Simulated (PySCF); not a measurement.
# C4H7O2P: the cost of one run

Program: PySCF 2.14.0. Level of theory: levels as typed in each script, gas phase, geometry from GFN2-xTB. These are calculated values, not measurements.

### Step 1. The starting structure

SMILES `C#CP(=O)(O)CC`, 14 atoms, charge 0, spin multiplicity 1.

Bond lengths: C1–C2 1.200 Å, C1–H8 1.052 Å, C2–P3 1.781 Å, P3–O4 1.466 Å, P3–O5 1.612 Å, P3–C6 1.830 Å, O5–H9 0.959 Å, C6–C7 1.520 Å, C6–H10 1.091 Å, C6–H11 1.090 Å, C7–H12 1.089 Å, C7–H13 1.088 Å, C7–H14 1.089 Å. Angles: C2–C1–H8 179.0°, C1–C2–P3 177.1°, C2–P3–O4 114.8°, C2–P3–O5 103.6°, C2–P3–C6 104.4°, O4–P3–O5 111.6°, O4–P3–C6 117.4°, O5–P3–C6 103.6°, P3–O5–H9 107.9°, P3–C6–C7 108.8°, P3–C6–H10 107.4°, P3–C6–H11 108.9°, C7–C6–H10 111.1°, C7–C6–H11 111.8°, H10–C6–H11 108.7°, C6–C7–H12 110.2°, C6–C7–H13 111.0°, C6–C7–H14 109.7° and more.

As a file:

| atom | x (Å) | y (Å) | z (Å) |
| --- | --- | --- | --- |
| C1 | 2.84673 | 0.83541 | 0.00683 |
| C2 | 1.73205 | 0.39197 | -0.00945 |
| P3 | 0.09213 | -0.29485 | -0.11697 |
| O4 | -0.13699 | -1.15986 | -1.27798 |
| O5 | -0.07179 | -1.10480 | 1.26671 |
| C6 | -1.01905 | 1.14448 | 0.09318 |
| C7 | -2.45911 | 0.66945 | -0.00815 |
| H8 | 3.82220 | 1.22766 | 0.03842 |
| H9 | -0.09453 | -2.04082 | 1.05861 |
| H10 | -0.78305 | 1.85780 | -0.69853 |
| H11 | -0.81440 | 1.61165 | 1.05608 |
| H12 | -2.69087 | -0.00789 | 0.81186 |
| H13 | -3.15025 | 1.50922 | 0.02884 |
| H14 | -2.60459 | 0.13457 | -0.94502 |

### Step 2. Removing and adding an electron (TPSSh/6-31+g*)

File input.py:

```python
import numpy as np
from pyscf import gto, scf, dft
from pyscf.scf import atom_ks, atom_hf
from scipy.linalg import block_diag

def solve(mol, dm0=None, hcore=None):
    mf = (dft.UKS if mol.spin else dft.RKS)(mol, xc='tpssh')
    mf.grids.level = 3
    mf = mf.density_fit(auxbasis='def2-universal-jkfit')
    mf.conv_tol, mf.max_cycle = 1e-8, 80
    if hcore is not None:
        mf.get_hcore = lambda *args: hcore
    mf.kernel(dm0)
    if not mf.converged:
        mf = mf.newton().run(mf.mo_coeff, mf.mo_occ, max_cycle=30)
    assert mf.converged, 'SCF not converged'
    return mf

mol = gto.M(atom='''
C      2.84673     0.83541     0.00683
C      1.73205     0.39197    -0.00945
P      0.09213    -0.29485    -0.11697
O     -0.13699    -1.15986    -1.27798
O     -0.07179    -1.10480     1.26671
C     -1.01905     1.14448     0.09318
C     -2.45911     0.66945    -0.00815
H      3.82220     1.22766     0.03842
H     -0.09453    -2.04082     1.05861
H     -0.78305     1.85780    -0.69853
H     -0.81440     1.61165     1.05608
H     -2.69087    -0.00789     0.81186
H     -3.15025     1.50922     0.02884
H     -2.60459     0.13457    -0.94502
''', basis='6-31+g*', charge=0, spin=0, verbose=4)
mf = solve(mol)
out = dict(e0=mf.e_tot, dm0=mf.make_rdm1(), c=mf.mo_coeff, occ=mf.mo_occ, eps=mf.mo_energy)
for name, dq, spin in [('cation', 1, 1), ('anion', -1, 1)]:
    ion = mol.copy().set(charge=mol.charge + dq, spin=spin).build()
    mi = solve(ion)
    if spin and dq > 0 and mol.nao < 130:
        c, _, stable, _ = mi.stability(return_status=True)
        if not stable:
            mi = solve(ion, mi.make_rdm1(c, mi.mo_occ))
    print(name, 'vertical energy change / eV', (mi.e_tot - mf.e_tot) * 27.211386)
    out.update({'e_' + name: mi.e_tot, 'dm_' + name: mi.make_rdm1(), 's2_' + name: mi.spin_square()[0], 'eps_' + name: mi.mo_energy, 'occ_' + name: mi.mo_occ})
# spherically averaged free atoms, for the promolecule
atm = atom_ks.get_atm_nrks(mol, xc='tpssh')
pro = block_diag(*[(atm[a[0]][2] * atm[a[0]][3]) @ atm[a[0]][2].T for a in mol._atom])
np.savez('result.npz', pro=pro, **out)
```

Launch:

```
$ OMP_NUM_THREADS=1 python input.py
```

What time and memory should one allow on 1 thread of AMD EPYC (Zen 3), shared host?

About 10 min, with a peak of 0.84 GiB.
